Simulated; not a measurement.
H₂: the interaction energy of a dimer with the counterpoise correction, run with the DFT code, driven from Python.

`run_dimer.py`:
```python
# -*- coding: utf-8 -*-
"""Binding of a H2 dimer at a trial geometry."""

import dft as az

FIRST = [
    ("H", (0.3326, -0.1033, 0.1724)),
    ("H", (-0.3326, 0.1033, -0.1724)),
]
SECOND = [
    ("H", (-2.0503, -1.2906, 0.1521)),
    ("H", (-1.5601, -1.1377, -0.4315)),
]

def energy(atoms, ghosts=()):
    molecule = az.Crystal.molecule()
    for symbol, xyz in atoms:
        molecule = molecule.atom(symbol, xyz)
    calc = (
        molecule.calculation()
        .basis(gaussian="cc-pVDZ")
        .correlation("MP2")
        .scf(lower_state_search="standard")
    )
    deck = calc.input()
    if ghosts:
        deck = deck.set(az.key.basis.gaussian.ghost_atoms, [{"symbol": s, "position_ang": list(xyz)} for s, xyz in ghosts])
    return az.Session.from_dict(deck).plan().execute().report["free_energy_ev"]

# monomers in their own basis and in the basis of the dimer
both = energy(FIRST + SECOND)
alone = energy(FIRST) + energy(SECOND)
ghosted = energy(FIRST, SECOND) + energy(SECOND, FIRST)
print(f"dimer {both:.6f} eV")
print(f"interaction, uncorrected   {96.485332 * (both - alone):8.3f} kJ/mol")
print(f"interaction, counterpoise  {96.485332 * (both - ghosted):8.3f} kJ/mol")
print(f"basis-set superposition    {96.485332 * (alone - ghosted):8.3f} kJ/mol")
```

How large is the interaction at this pose, and how much of it is basis-set superposition?

Uncorrected it is 19.184 kJ/mol, with the counterpoise correction 19.837 kJ/mol; the difference, 0.653 kJ/mol, is the superposition error. In this basis both values are repulsive.

The output:

```console
$ python run_dimer.py
dimer -62.652543 eV
interaction, uncorrected     19.184 kJ/mol
interaction, counterpoise    19.837 kJ/mol
basis-set superposition       0.653 kJ/mol
```

These settings explore the input space; basis and method may be short of convergence. The dimer is a generated trial pose of unrelaxed monomers, not a minimum, so the figure is no binding energy, and the basis set is small. Timing: 0.7 s on 1 thread of Arm Neoverse V1, on a shared host, peak memory 0.12 GiB.
